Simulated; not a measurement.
**Rb2Te: a single-point run**

Wanted: a converged single-point run for Rb2Te, and a check of what comes out. The structure is shown as the input types it.

Program: an electronic-structure code. Level of theory: density functional or hybrid calculation with the settings of its input, plane waves (as first typed). These are calculated values, not measurements.

3 further runs of the same task are left out: 1 for a known fault of the program, 2 that didn't finish. Runs told in other sessions of the task aren't counted.

**1. The system as given**

The structure is cubic, space group Fm-3m (No. 225). The conventional cell has a = 8.552 Å, b = 8.552 Å, c = 8.552 Å, α = 90.00°, β = 90.00°, γ = 90.00°. Rb (site symmetry -43m) has 4 Te at 3.70 Å in its first shell of neighbours. Te (site symmetry m-3m) has 8 Rb at 3.70 Å in its first shell of neighbours.

As a file:

```cif
data_structure
_symmetry_space_group_name_H-M 'Fm-3m'
_symmetry_Int_Tables_number 225
_cell_length_a 8.5523
_cell_length_b 8.5523
_cell_length_c 8.5523
_cell_angle_alpha 90.000
_cell_angle_beta 90.000
_cell_angle_gamma 90.000
_cell_volume 625.53
loop_
_atom_site_label
_atom_site_type_symbol
_atom_site_symmetry_multiplicity
_atom_site_Wyckoff_symbol
_atom_site_fract_x
_atom_site_fract_y
_atom_site_fract_z
_atom_site_occupancy
Rb1 Rb 8 c 0.25000 0.75000 0.75000 1
Te1 Te 4 a 0.00000 0.00000 0.00000 1
```

**2. The calculation**

File input.yaml:

```yaml
crystal:
  lattice:
    - [0.0, 4.2761458563, 4.2761458563]
    - [4.2761458563, 0.0, 4.2761458563]
    - [4.2761458563, 4.2761458563, 0.0]
  atoms:
    - { symbol: Rb, position: [0.25, 0.25, 0.25] }
    - { symbol: Rb, position: [0.75, 0.75, 0.75] }
    - { symbol: Te, position: [0.0, 0.0, 0.0] }
kpoints:
  mp_grid: { grid: [4, 4, 4] }
hamiltonian:
  xc: pbesol
scf:
  occupations: { method: fixed }
  n_extra_bands: 4
  max_iter: 60
output:
  forces: true
  stress: true
  eigenvalues: true
total_charge: -2
```

The run is started by

```console
> dft run input.yaml --threads 4 --pin off --max-ram 4608MiB --backend cpu --events-out ev --progress --plain --runs-dir out
```

Q: Will this input give a usable result? If not, why, and what should change?

This run ends as converged. That alone doesn't make the input a sound one.

In the input, total_charge is -2. The net charge is not the one intended, so the run treats another number of electrons.

Run again and compare: delete total_charge (the default then holds).

Timing: of two timed runs behind this (inputs of 3 atoms), the shorter took 1.1 s of wall time and the longer 1.6 s, on 4 threads of Arm Neoverse N1. For example: PBEsol single point, 1.1 s. The hosts were shared, so the times are rough. The program was a development build.
